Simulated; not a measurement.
# Ti4C: what a guessed cell relaxes into, part 2 of 3

Where does this trial cell of Ti4C go when cell and atoms are let free?

DFT PBE, scalar-relativistic, plane waves, PAW.

## 3. A loose first relaxation

input.yaml

```yaml
crystal:
  lattice:
    - [4.02549092, 0.0, 0.0]
    - [0.0, 4.02549092, 0.0]
    - [0.0, 0.0, 4.02549092]
  atoms:
    - { symbol: Ti, position: [0.5, 0.5, 0.5] }
    - { symbol: Ti, position: [0.0, 0.5, 0.5] }
    - { symbol: Ti, position: [0.5, 0.0, 0.5] }
    - { symbol: Ti, position: [0.5, 0.5, 0.0] }
    - { symbol: C, position: [0.0, 0.0, 0.0] }
basis:
  ecutwfc: 420
kpoints:
  mp_grid: { grid: [4, 4, 4] }
hamiltonian:
  xc: pbe
scf:
  occupations: { method: gaussian, width: 0.1 }
  lower_state_search: "off"
output:
  forces: true
  stress: true
  eigenvalues: true
relax:
  adjacent_minimum: "off"
  f_tol: 0.04
  max_steps: 70
  cell: { stress_tol: 0.4 }
```

On the command line:

```sh
$ dft run input.yaml --threads 1 --pin off --max-ram 2048MiB --backend cpu --events-out ev --progress --plain --runs-dir out
```

What it wrote:

```text
Warning: RAYON_NUM_THREADS=1 ignored (pool sized by the plan → 1); use --threads N
Engine: dft, aarch64-unknown-linux-gnu
Pseudopotentials: kind: paw
Pseudopotential: Ti, paw, valence charge 12, recommended cutoff 420 eV (normal), Ti.paw
Pseudopotential: C, paw, valence charge 4, recommended cutoff 420 eV (normal), C.paw
Functional definition: PBE
  parameter kappa = 0.804
  parameter beta = 0.06672455060314922
  exchange = pbe_x(kappa = kappa, mu = beta*pi^2/3)
  correlation = pbe_c(beta = beta)
Crystal: 5 atoms, lattice volume = 65.231 Å³
Basis set: ecut = 420 eV, 1309 PW (Γ), exchange–correlation on 54×54×54 points (8 copies of the dense FFT grid, shifted against one another)
Bands: 32, of which v1, the nominal top of the filled ones, is band 26 counted from 1 (25 counted from 0)
Symmetry: 48 space group operations
Space group: Pm-3m (ITA 221), of the structure as read, at distance tolerance 4.0e-5 Å
k-points: 10 of 64
Non-local potential: Ti, projectors of the file, l = 0: 3, l = 1: 2, l = 2: 3, l = 3: 1
Non-local potential: C, projectors of the file, l = 0: 2, l = 1: 2, l = 2: 1
PAW form: soft (Blöchl's): semilocal exchange-correlation on the pseudo side does not see the compensation charge
PAW one-centre angular grid: Ti, 590 points (default); XC on 64 Gauss nodes
PAW one-centre angular grid: C, 110 points (default); XC on 64 Gauss nodes
Initial density: superposition of atomic densities (neutral atoms: chi_scale 0, normalization atom), corrected by the library's trained network
Initial wavefunctions: pseudopotential atomic-orbital guess
Functional: x = pbe(κ = 0.804, μ = 0.2195149727645171), c = pbe(β = 0.06672455060314922)
SCF iter   1: F=—  HF=-10237.747997 eV  |F-HF|=—  |Δ(HF+E_count)|=         —  Δρ=2.02e-2  dr2=1.33e-1  ethr=1.77e-3  ⟨swp⟩=4.5  Hψ=1149  notcnv=0
preconditioner: auto → Resta (q_TF=auto, 2.627 Å⁻¹)  ε∞=23.9  [insulator: Δε(μ)=0.180 eV  Ē_g=4.298 eV  σ=0.100 eV  W_gap=0.71  n_scr=18 (ndim 8)  ℏωp=20.6 eV  f_vac=0.000  D(μ)=2.78/eV (n_scr^D=26)  ε∞_Penn≈23.9]
SCF iter   2: F=—  HF=-10237.721563 eV  |F-HF|=—  |Δ(HF+E_count)|=   2.64e-2  Δρ=1.02e-2  dr2=2.88e-2  ethr=2.55e-4  ⟨swp⟩=1.7  Hψ=420  notcnv=0  defer=1
SCF iter   3: F=—  HF=-10237.718358 eV  |F-HF|=—  |Δ(HF+E_count)|=   3.21e-3  Δρ=2.10e-3  dr2=1.55e-3  ethr=5.54e-5  ⟨swp⟩=2.6  Hψ=523  notcnv=0  defer=1
SCF iter   4: F=—  HF=-10237.718581 eV  |F-HF|=—  |Δ(HF+E_count)|=   2.23e-4  Δρ=5.72e-4  dr2=2.10e-4  ethr=2.99e-6  ⟨swp⟩=2.0  Hψ=387  notcnv=0  defer=1
SCF iter   5: F=—  HF=-10237.718567 eV  |F-HF|=—  |Δ(HF+E_count)|=   1.39e-5  Δρ=1.61e-4  dr2=1.78e-5  ethr=4.04e-7  ⟨swp⟩=2.1  Hψ=412  notcnv=0  defer=1
SCF iter   6: F=—  HF=-10237.718560 eV  |F-HF|=—  |Δ(HF+E_count)|=   6.62e-6  Δρ=5.54e-5  dr2=2.58e-6  ethr=3.43e-8  ⟨swp⟩=2.1  Hψ=534  notcnv=0  defer=2
SCF iter   7: F=—  HF=-10237.718560 eV  |F-HF|=—  |Δ(HF+E_count)|=   2.75e-7  Δρ=1.66e-5  dr2=1.83e-7  ethr=4.97e-9  ⟨swp⟩=2.0  Hψ=402  notcnv=0  defer=2
SCF iter   8: F=-10237.718560 eV  HF=-10237.718560 eV  |F-HF|=1.08e-9  |Δ(HF+E_count)|=   4.67e-9  Δρ=3.61e-6  dr2=5.69e-9  ethr=1.92e-10  ⟨swp⟩=6.5  Hψ=1095  notcnv=0
SCF 1 converged in 8 iterations: F = -10237.718560 eV  dr2 = 5.69e-9
relax step   1: F+E_penalty+E_count = -10237.71855996 eV  Δ(F+E_penalty+E_count) = +0.000e0 eV  max|allowed force component| = 3.366e-29 eV/Å  Δτ_max = 0.0000 Å  P = +31.162 GPa  Ω = 65.231 Å³  (8 SCF iters, dr2 threshold 1.00e-7 eV, accepted)
Crystal: 5 atoms, lattice volume = 75.244 Å³
Basis set: ecut = 420 eV, 1419 PW (Γ), exchange–correlation on 54×54×54 points (8 copies of the dense FFT grid, shifted against one another)
Initial density: handed on by an earlier stage of this run
Initial wavefunctions: those handed on with the density
SCF iter   1: F=—  HF=-10239.703310 eV  |F-HF|=—  |Δ(HF+E_count)|=         —  Δρ=4.99e-2  dr2=4.39e0  ethr=3.10e-3  ⟨swp⟩=7.9  Hψ=1371  notcnv=0
preconditioner: auto → Resta (q_TF=auto, 2.565 Å⁻¹)  ε∞=26.6  [insulator: Δε(μ)=0.138 eV  Ē_g=3.782 eV  σ=0.100 eV  W_gap=0.66  n_scr=18 (ndim 8)  ℏωp=19.1 eV  f_vac=0.000  D(μ)=5.56/eV (n_scr^D=80)  ε∞_Penn≈26.6]
SCF iter   2: F=—  HF=-10239.224022 eV  |F-HF|=—  |Δ(HF+E_count)|=   4.79e-1  Δρ=1.73e-2  dr2=5.95e-1  ethr=3.10e-3  ⟨swp⟩=2.4  Hψ=525  notcnv=0  defer=2
preconditioner: auto → Kerker (q_TF=auto, 2.565 Å⁻¹)  [metal: Δε(μ)=0.091 eV  Ē_g=3.763 eV  σ=0.100 eV  W_gap=0.47  n_scr=18 (ndim 8)  ℏωp=19.1 eV  f_vac=0.000  D(μ)=6.33/eV (n_scr^D=80)]
SCF iter   3: F=—  HF=-10239.141018 eV  |F-HF|=—  |Δ(HF+E_count)|=   8.30e-2  Δρ=5.83e-3  dr2=3.73e-2  ethr=1.14e-3  ⟨swp⟩=2.3  Hψ=462  notcnv=0  defer=2
SCF iter   4: F=—  HF=-10239.133379 eV  |F-HF|=—  |Δ(HF+E_count)|=   7.64e-3  Δρ=1.71e-3  dr2=3.55e-3  ethr=7.17e-5  ⟨swp⟩=2.0  Hψ=489  notcnv=0  defer=2
SCF iter   5: F=—  HF=-10239.133009 eV  |F-HF|=—  |Δ(HF+E_count)|=   3.70e-4  Δρ=6.75e-4  dr2=2.73e-4  ethr=6.82e-6  ⟨swp⟩=2.0  Hψ=402  notcnv=0  defer=2
SCF iter   6: F=—  HF=-10239.132365 eV  |F-HF|=—  |Δ(HF+E_count)|=   6.44e-4  Δρ=1.54e-4  dr2=1.58e-5  ethr=5.25e-7  ⟨swp⟩=2.0  Hψ=410  notcnv=0  defer=2
SCF iter   7: F=—  HF=-10239.132367 eV  |F-HF|=—  |Δ(HF+E_count)|=   1.70e-6  Δρ=4.27e-5  dr2=1.28e-6  ethr=3.03e-8  ⟨swp⟩=2.0  Hψ=403  notcnv=0  defer=2
SCF iter   8: F=-10239.132367 eV  HF=-10239.132367 eV  |F-HF|=3.06e-8  |Δ(HF+E_count)|=   2.78e-7  Δρ=1.04e-5  dr2=7.49e-8  ethr=9.62e-10  ⟨swp⟩=6.9  Hψ=1502  notcnv=0
SCF 2 converged in 8 iterations: F = -10239.132367 eV  dr2 = 7.49e-8
relax step   2: F+E_penalty+E_count = -10239.13236685 eV  Δ(F+E_penalty+E_count) = -1.414e0 eV  max|allowed force component| = 5.128e-30 eV/Å  Δτ_max = 0.0000 Å  P = +15.257 GPa  Ω = 75.244 Å³  energy of the carried Pulay correction = -1.117e-2 eV  (8 SCF iters, dr2 threshold 5.00e-7 eV, accepted)
Crystal: 5 atoms, lattice volume = 86.232 Å³
Basis set: ecut = 420 eV, 1743 PW (Γ), exchange–correlation on 54×54×54 points (8 copies of the dense FFT grid, shifted against one another)
SCF iter   1: F=—  HF=-10240.301064 eV  |F-HF|=—  |Δ(HF+E_count)|=         —  Δρ=5.08e-2  dr2=5.57e0  ethr=3.10e-3  ⟨swp⟩=8.5  Hψ=1430  notcnv=0
preconditioner: auto → Kerker (q_TF=auto, 2.508 Å⁻¹)  [metal: Δε(μ)=0.064 eV  Ē_g=3.332 eV  σ=0.100 eV  W_gap=0.35  n_scr=26 (ndim 8)  ℏωp=17.9 eV  f_vac=0.000  D(μ)=11.68/eV (n_scr^D=178)]
SCF iter   2: F=—  HF=-10239.771333 eV  |F-HF|=—  |Δ(HF+E_count)|=   5.30e-1  Δρ=1.82e-2  dr2=8.82e-1  ethr=3.10e-3  ⟨swp⟩=2.2  Hψ=509  notcnv=0  defer=1
SCF iter   3: F=—  HF=-10239.653494 eV  |F-HF|=—  |Δ(HF+E_count)|=   1.18e-1  Δρ=5.58e-3  dr2=7.05e-2  ethr=1.70e-3  ⟨swp⟩=2.2  Hψ=458  notcnv=0  defer=1
SCF iter   4: F=—  HF=-10239.637169 eV  |F-HF|=—  |Δ(HF+E_count)|=   1.63e-2  Δρ=1.93e-3  dr2=3.32e-3  ethr=1.36e-4  ⟨swp⟩=2.1  Hψ=514  notcnv=0  defer=1
SCF iter   5: F=—  HF=-10239.636656 eV  |F-HF|=—  |Δ(HF+E_count)|=   5.13e-4  Δρ=7.05e-4  dr2=4.96e-4  ethr=6.38e-6  ⟨swp⟩=2.1  Hψ=432  notcnv=0  defer=1
SCF iter   6: F=—  HF=-10239.636038 eV  |F-HF|=—  |Δ(HF+E_count)|=   6.18e-4  Δρ=3.03e-4  dr2=9.13e-5  ethr=9.53e-7  ⟨swp⟩=2.0  Hψ=399  notcnv=0  defer=1
SCF iter   7: F=—  HF=-10239.636037 eV  |F-HF|=—  |Δ(HF+E_count)|=   1.14e-6  Δρ=6.46e-5  dr2=4.84e-6  ethr=1.76e-7  ⟨swp⟩=2.0  Hψ=403  notcnv=0  defer=1
SCF iter   8: F=-10239.636038 eV  HF=-10239.636038 eV  |F-HF|=1.65e-7  |Δ(HF+E_count)|=   8.09e-7  Δρ=2.05e-5  dr2=4.16e-7  ethr=9.62e-10  ⟨swp⟩=7.1  Hψ=1559  notcnv=0
SCF 3 converged in 8 iterations: F = -10239.636038 eV  dr2 = 4.16e-7
relax step   3: F+E_penalty+E_count = -10239.63603788 eV  Δ(F+E_penalty+E_count) = -5.037e-1 eV  max|allowed force component| = 4.156e-29 eV/Å  Δτ_max = 0.0000 Å  P = +0.927 GPa  Ω = 86.232 Å³  energy of the carried Pulay correction = -2.175e-2 eV  (8 SCF iters, dr2 threshold 5.00e-7 eV, accepted)
Crystal: 5 atoms, lattice volume = 87.054 Å³
iter 1 solved again at ethr=4.41e-5 eV; its pass at ethr=3.10e-3 eV (dr2=2.30e-2 eV) is discarded
SCF iter   1: F=—  HF=-10239.641301 eV  |F-HF|=—  |Δ(HF+E_count)|=         —  Δρ=3.00e-3  dr2=2.01e-2  ethr=4.41e-5  ⟨swp⟩=1.5  Hψ=1389  notcnv=0
preconditioner: auto → Kerker (q_TF=auto, 2.504 Å⁻¹)  [metal: Δε(μ)=0.060 eV  Ē_g=3.275 eV  σ=0.100 eV  W_gap=0.32  n_scr=26 (ndim 8)  ℏωp=17.8 eV  f_vac=0.000  D(μ)=8.57/eV (n_scr^D=92)]
SCF iter   2: F=—  HF=-10239.639019 eV  |F-HF|=—  |Δ(HF+E_count)|=   2.28e-3  Δρ=8.13e-4  dr2=2.03e-3  ethr=3.86e-5  ⟨swp⟩=2.0  Hψ=385  notcnv=0
SCF iter   3: F=—  HF=-10239.638689 eV  |F-HF|=—  |Δ(HF+E_count)|=   3.30e-4  Δρ=3.73e-4  dr2=2.93e-4  ethr=3.91e-6  ⟨swp⟩=2.0  Hψ=366  notcnv=0
SCF iter   4: F=—  HF=-10239.637990 eV  |F-HF|=—  |Δ(HF+E_count)|=   6.99e-4  Δρ=1.19e-4  dr2=2.00e-5  ethr=5.64e-7  ⟨swp⟩=2.0  Hψ=418  notcnv=0
SCF iter   5: F=—  HF=-10239.637988 eV  |F-HF|=—  |Δ(HF+E_count)|=   2.25e-6  Δρ=4.62e-5  dr2=1.93e-6  ethr=3.85e-8  ⟨swp⟩=2.0  Hψ=405  notcnv=0
SCF iter   6: F=-10239.637988 eV  HF=-10239.637988 eV  |F-HF|=4.71e-8  |Δ(HF+E_count)|=   7.02e-8  Δρ=1.20e-5  dr2=1.54e-7  ethr=9.62e-10  ⟨swp⟩=6.4  Hψ=1470  notcnv=0
SCF 4 converged in 6 iterations: F = -10239.637988 eV  dr2 = 1.54e-7
relax step   4: F+E_penalty+E_count = -10239.63798790 eV  Δ(F+E_penalty+E_count) = -1.950e-3 eV  max|allowed force component| = 8.415e-30 eV/Å  Δτ_max = 0.0000 Å  P = +0.127 GPa  Ω = 87.054 Å³  energy of the carried Pulay correction = -2.248e-2 eV  (6 SCF iters, dr2 threshold 5.00e-7 eV, accepted)
Basis set: ecut = 420 eV, 1743 PW (Γ), exchange–correlation on 60×60×60 points (8 copies of the dense FFT grid, shifted against one another)
Initial wavefunctions: pseudopotential atomic-orbital guess (no wavefunctions were taken with the density)
iter 1 solved again at ethr=1.83e-6 eV; its pass at ethr=3.10e-3 eV (dr2=9.49e-4 eV) is discarded
SCF iter   1: F=—  HF=-10239.702938 eV  |F-HF|=—  |Δ(HF+E_count)|=         —  Δρ=1.42e-3  dr2=8.14e-4  ethr=1.83e-6  ⟨swp⟩=2.6  Hψ=1882  notcnv=0
preconditioner: auto → Kerker (q_TF=auto, 2.504 Å⁻¹)  [metal: Δε(μ)=0.059 eV  Ē_g=3.275 eV  σ=0.100 eV  W_gap=0.32  n_scr=26 (ndim 8)  ℏωp=17.8 eV  f_vac=0.000  D(μ)=8.45/eV (n_scr^D=92)]
SCF iter   2: F=—  HF=-10239.703841 eV  |F-HF|=—  |Δ(HF+E_count)|=   9.03e-4  Δρ=6.76e-4  dr2=8.56e-5  ethr=1.57e-6  ⟨swp⟩=2.2  Hψ=445  notcnv=0
SCF iter   3: F=—  HF=-10239.704224 eV  |F-HF|=—  |Δ(HF+E_count)|=   3.83e-4  Δρ=1.64e-4  dr2=8.56e-6  ethr=1.65e-7  ⟨swp⟩=2.9  Hψ=590  notcnv=0
SCF iter   4: F=—  HF=-10239.704560 eV  |F-HF|=—  |Δ(HF+E_count)|=   3.36e-4  Δρ=1.88e-5  dr2=3.62e-7  ethr=1.65e-8  ⟨swp⟩=2.0  Hψ=421  notcnv=0
SCF iter   5: F=—  HF=-10239.704571 eV  |F-HF|=—  |Δ(HF+E_count)|=   1.12e-5  Δρ=4.25e-6  dr2=1.43e-8  ethr=6.97e-10  ⟨swp⟩=2.0  Hψ=484  notcnv=0
SCF iter   6: F=-10239.704571 eV  HF=-10239.704571 eV  |F-HF|=1.58e-9  |Δ(HF+E_count)|=   1.09e-8  Δρ=1.84e-6  dr2=2.86e-9  ethr=6.15e-12  ⟨swp⟩=4.2  Hψ=992  notcnv=0
SCF 5 converged in 6 iterations: F = -10239.704571 eV  dr2 = 2.86e-9
relax step   5: F+E_penalty+E_count = -10239.70457135 eV  Δ(F+E_penalty+E_count) = -6.658e-2 eV  max|allowed force component| = 1.288e-29 eV/Å  Δτ_max = 0.0000 Å  P = +1.373 GPa  Ω = 87.054 Å³  stress off target by 1.37e0 GPa  SCF on the basis re-selected at this cell (its energy is not comparable with the rows above)  (6 SCF iters)
basis re-selected at this cell: Δ(F+E_penalty+E_count) = -6.658e-2 eV, ΔP = +1.247 GPa vs the last step (what re-selecting the basis moved, of the pressure what is left beyond the Pulay correction that the steps carried, after the strain that the cell walked since its last selection, with what the two solves' SCF thresholds leave and, on support functions, any second-order correction that the steps lacked; it is no measure of the basis error at this ecutwfc). The dense FFT grid was sized anew with the basis: this SCF ran on 30×30×30 points, the steps before it on 27×27×27, so part of this shift can come from that change (see relax.cell in the input reference). This SCF's stress stands 1.37e0 GPa from its target on what of the cell is left free (relax.cell.stress_tol is 4.00e-1 GPa) and its largest allowed force component is 1.29e-29 eV/Å (relax.f_tol is 4.00e-2 eV/Å): not within both, so this SCF does not close the relaxation
Crystal: 5 atoms, lattice volume = 88.515 Å³
iter 1 solved again at ethr=1.26e-4 eV; its pass at ethr=3.10e-3 eV (dr2=6.54e-2 eV) is discarded
SCF iter   1: F=—  HF=-10239.719538 eV  |F-HF|=—  |Δ(HF+E_count)|=         —  Δρ=5.35e-3  dr2=6.71e-2  ethr=1.26e-4  ⟨swp⟩=1.0  Hψ=1619  notcnv=0
preconditioner: auto → Kerker (q_TF=auto, 2.497 Å⁻¹)  [metal: Δε(μ)=0.062 eV  Ē_g=3.227 eV  σ=0.100 eV  W_gap=0.34  n_scr=26 (ndim 8)  ℏωp=17.7 eV  f_vac=0.000  D(μ)=9.01/eV (n_scr^D=122)]
SCF iter   2: F=—  HF=-10239.712287 eV  |F-HF|=—  |Δ(HF+E_count)|=   7.25e-3  Δρ=1.46e-3  dr2=6.43e-3  ethr=1.26e-4  ⟨swp⟩=2.0  Hψ=395  notcnv=0
SCF iter   3: F=—  HF=-10239.711228 eV  |F-HF|=—  |Δ(HF+E_count)|=   1.06e-3  Δρ=6.68e-4  dr2=1.00e-3  ethr=1.24e-5  ⟨swp⟩=1.9  Hψ=346  notcnv=0
SCF iter   4: F=—  HF=-10239.710959 eV  |F-HF|=—  |Δ(HF+E_count)|=   2.69e-4  Δρ=1.89e-4  dr2=6.12e-5  ethr=1.93e-6  ⟨swp⟩=2.0  Hψ=406  notcnv=0
SCF iter   5: F=—  HF=-10239.711355 eV  |F-HF|=—  |Δ(HF+E_count)|=   3.96e-4  Δρ=7.51e-5  dr2=5.14e-6  ethr=1.18e-7  ⟨swp⟩=2.0  Hψ=400  notcnv=0
SCF iter   6: F=-10239.711355 eV  HF=-10239.711355 eV  |F-HF|=1.20e-7  |Δ(HF+E_count)|=   3.23e-7  Δρ=1.94e-5  dr2=4.37e-7  ethr=9.62e-10  ⟨swp⟩=6.5  Hψ=1284  notcnv=0
SCF 6 converged in 6 iterations: F = -10239.711355 eV  dr2 = 4.37e-7
relax step   6: F+E_penalty+E_count = -10239.71135530 eV  Δ(F+E_penalty+E_count) = -6.784e-3 eV  max|allowed force component| = 3.750e-29 eV/Å  Δτ_max = 0.0000 Å  P = +0.320 GPa  Ω = 88.515 Å³  energy of the carried Pulay correction = -7.965e-4 eV  (6 SCF iters, dr2 threshold 5.00e-7 eV, accepted)
iter 1 solved again at ethr=6.59e-8 eV; its pass at ethr=3.10e-3 eV (dr2=3.43e-5 eV) is discarded
SCF iter   1: F=—  HF=-10239.711603 eV  |F-HF|=—  |Δ(HF+E_count)|=         —  Δρ=1.39e-4  dr2=1.70e-6  ethr=6.59e-8  ⟨swp⟩=3.4  Hψ=2083  notcnv=0
preconditioner: auto → Kerker (q_TF=auto, 2.497 Å⁻¹)  [metal: Δε(μ)=0.046 eV  Ē_g=3.226 eV  σ=0.100 eV  W_gap=0.25  n_scr=26 (ndim 8)  ℏωp=17.7 eV  f_vac=0.000  D(μ)=8.89/eV (n_scr^D=122)]
SCF iter   2: F=—  HF=-10239.712074 eV  |F-HF|=—  |Δ(HF+E_count)|=   4.71e-4  Δρ=6.99e-5  dr2=2.64e-7  ethr=3.26e-9  ⟨swp⟩=2.0  Hψ=403  notcnv=0
SCF iter   3: F=—  HF=-10239.712095 eV  |F-HF|=—  |Δ(HF+E_count)|=   2.16e-5  Δρ=1.43e-5  dr2=4.34e-8  ethr=5.08e-10  ⟨swp⟩=2.0  Hψ=390  notcnv=0
SCF iter   4: F=—  HF=-10239.712096 eV  |F-HF|=—  |Δ(HF+E_count)|=   7.70e-7  Δρ=3.07e-6  dr2=1.14e-8  ethr=8.35e-11  ⟨swp⟩=2.0  Hψ=376  notcnv=0
iter 5 did not close the SCF: its close was put off for the readings that it lacked (scf_convergence_deferred on its scf_iter line)
SCF iter   5: F=-10239.712096 eV  HF=-10239.712096 eV  |F-HF|=2.17e-9  |Δ(HF+E_count)|=   1.80e-9  Δρ=1.61e-6  dr2=2.71e-9  ethr=2.20e-11  ⟨swp⟩=2.0  Hψ=395  notcnv=0
SCF iter   6: F=-10239.712096 eV  HF=-10239.712096 eV  |F-HF|=3.64e-11  |Δ(HF+E_count)|=   3.74e-9  Δρ=1.90e-7  dr2=3.51e-11  ethr=5.21e-12  ⟨swp⟩=2.2  Hψ=1001  notcnv=0
SCF 7 converged in 6 iterations: F = -10239.712096 eV  dr2 = 3.51e-11
relax step   7: F+E_penalty+E_count = -10239.71209590 eV  Δ(F+E_penalty+E_count) = -7.406e-4 eV  max|allowed force component| = 5.943e-29 eV/Å  Δτ_max = 0.0000 Å  P = +0.308 GPa  Ω = 88.515 Å³  stress off target by 3.08e-1 GPa  SCF on the basis re-selected at this cell (its energy is not comparable with the rows above)  (6 SCF iters)
basis re-selected at this cell: Δ(F+E_penalty+E_count) = -7.406e-4 eV, ΔP = -0.011 GPa vs the last step (what re-selecting the basis moved, of the pressure what is left beyond the Pulay correction that the steps carried, after the strain that the cell walked since its last selection, with what the two solves' SCF thresholds leave and, on support functions, any second-order correction that the steps lacked; it is no measure of the basis error at this ecutwfc). This SCF's stress stands 3.08e-1 GPa from its target on what of the cell is left free (relax.cell.stress_tol is 4.00e-1 GPa) and its largest allowed force component is 5.94e-29 eV/Å (relax.f_tol is 4.00e-2 eV/Å): within both
SCF converged after 6 iterations
Free energy (F): -10239.712096 eV
Harris-Foulkes:  -10239.712096 eV  (|F-HF|=3.64e-11)
Internal energy: -10239.667654 eV  (E = F + TS)
E sigma→0 (E₀):  -10239.689875 eV
Entropy (-TS):   -0.044442 eV (-8.888 meV/atom)
Fermi energy:    10.611531 eV
--- Per-component energies (eV) ---
  E_band       = -731.073018
  E_kinetic    = 1183.284868
  E_local      = -4675.913062  (includes V_loc(G=0)·N_el)
  E_nonlocal   = 74.006824
  E_hartree    = 1967.726821
  E_xc         = -434.595451
  E_vxc        = -543.025065  (∫ρ·V_xc dr)
  E_paw        = -4298.191070  (= ΣΔE_a)
  E_vpaw       = -704.881042  (= ΣTr[D̂ρ^β])
  E_aug_tail   = 0.000519  (compensation charges beyond the density's cutoff)
  E_ewald      = -4055.987103
  E_smearing   = -0.044442  (= −TS)
  E_closure    = 0.000000  (closes the sum)
  Σ components = -10239.712096   (vs F -10239.712096, Δ=0.00e0)
--- Forces (eV/Å), atoms counted from 1 ---
  atom   1  Ti    -0.00000000     0.00000000    -0.00000000
  atom   2  Ti    -0.00000000     0.00000000    -0.00000000
  atom   3  Ti    -0.00000000    -0.00000000     0.00000000
  atom   4  Ti    -0.00000000    -0.00000000    -0.00000000
  atom   5  C      0.00000000     0.00000000    -0.00000000
  max |Σ_I F_I| component: 1.24e-28 eV/Å
--- Stress (GPa, compression-positive) ---
        0.308207      -0.000000      -0.000000
       -0.000000       0.308207      -0.000000
       -0.000000      -0.000000       0.308207
  P = ⅓ Tr σ = 0.3082 GPa (3.082 kbar)
--- Band table (eV; the first three rows and the last of 10) ---
  k-point 0: bands = ["-46.3724", "-46.1835", "-46.1835", "-44.2228", "-23.3723", "-23.3723", "-23.3723", "-22.5567", "-22.5567", "-22.5567", "-22.5282", "-22.5282", "-22.5282", "-19.9249", "-19.9249", "-19.9249", "1.5369", "7.6636", "7.7488", "7.7488", "7.7488", "8.8588", "8.8588", "9.8450", "9.8450", "9.8450", "9.9177", "9.9177", "10.8309", "12.0171", "12.0171", "12.0171"]
  k-point 1: bands = ["-46.3453", "-46.1920", "-46.1835", "-44.2515", "-23.3553", "-23.3553", "-23.0438", "-22.5639", "-22.5639", "-22.5580", "-22.5370", "-22.5370", "-22.5212", "-20.3402", "-19.9303", "-19.9303", "1.7118", "7.2131", "7.8197", "7.9956", "7.9956", "8.9639", "9.1542", "9.5100", "9.8852", "9.8852", "10.2052", "10.8558", "11.4028", "11.8563", "12.1405", "12.1405"]
  k-point 2: bands = ["-46.3132", "-46.2051", "-46.1834", "-44.2806", "-23.3375", "-23.3375", "-22.6484", "-22.5763", "-22.5763", "-22.5593", "-22.5415", "-22.5415", "-22.4301", "-20.9049", "-19.9356", "-19.9356", "1.9103", "6.6158", "7.8954", "8.2236", "8.2236", "9.0470", "9.3201", "10.5854", "10.5854", "10.6627", "10.7053", "10.8066", "10.8066", "10.8466", "11.6928", "12.1405"]
  k-point 9: bands = ["-46.2049", "-46.2049", "-46.2049", "-44.4079", "-22.6721", "-22.6721", "-22.6721", "-22.5062", "-22.4842", "-22.4842", "-22.4842", "-22.3909", "-22.3909", "-20.9721", "-20.9721", "-20.9721", "2.1317", "8.4849", "8.4849", "8.4849", "9.0586", "9.0586", "9.0586", "10.9785", "10.9785", "10.9785", "11.0826", "12.0988", "12.1943", "12.1943", "12.1943", "12.2903"]
--- Relaxed structure (5 steps of the walk, 5 accepted, 2 SCFs on fresh bases) ---
  F+E_penalty+E_count = -10239.71209590 eV   max|allowed force component| = 5.943e-29 eV/Å   (the final SCF, on the basis selected at the relaxed cell)
  cell:  # Å, volume = 88.5150 Å³
    - [4.456619733059367, 4.4135894558874153e-35, -5.7777898331617076e-34]
    - [2.098461168571926e-33, 4.456619733059367, 2.0543252740130515e-33]
    - [-1.0913603018194335e-33, 2.0543252740130515e-33, 4.456619733059367]
  atoms:
    - { symbol: Ti, position: [0.49999999999999994, 0.49999999999999994, 0.49999999999999994] }
    - { symbol: Ti, position: [2.167902060558839e-36, 0.49999999999999994, 0.49999999999999994] }
    - { symbol: Ti, position: [0.49999999999999994, -9.967365791951056e-38, 0.49999999999999994] }
    - { symbol: Ti, position: [0.49999999999999994, 0.49999999999999994, -4.983682897900132e-37] }
    - { symbol: C, position: [-8.173239952560951e-36, 1.3954312113486574e-36, -2.4918414497638687e-37] }
```

Wall time 13 s (1 thread of Arm Neoverse V1, shared host); peak memory 0.34 GiB.

The steps of the relaxation:

```csv
step,E - E(step 1) (eV/cell),largest force component (eV/Å),pressure (GPa),volume (Å³)
1,0.0000,0.0000,31.16,65.23
2,-1.4138,0.0000,15.26,75.24
3,-1.9175,0.0000,0.93,86.23
4,-1.9194,0.0000,0.13,87.05
5,-1.9860,0.0000,1.37,87.05
6,-1.9928,0.0000,0.32,88.51
7,-1.9935,0.0000,0.31,88.51
```

Step 1 is the start. Steps 5, 7 each repeat the geometry before them on a plane-wave basis chosen anew, so the energy can jump there without any move.

|  | before | after | change |
| --- | --- | --- | --- |
| a (Å) | 4.025 | 4.457 | +10.7 % |
| b (Å) | 4.025 | 4.457 | +10.7 % |
| c (Å) | 4.025 | 4.457 | +10.7 % |
| volume (Å³/atom) | 13.05 | 17.70 | +35.7 % |
| shortest distance (Å) | 2.013 | 2.228 | +10.7 % |
| space group (0.01 Å) | Pm-3m | Pm-3m | same |

The run keeps the 48 symmetry operations of the start, so it could not have lowered the symmetry.

[end of part 2 of 3]
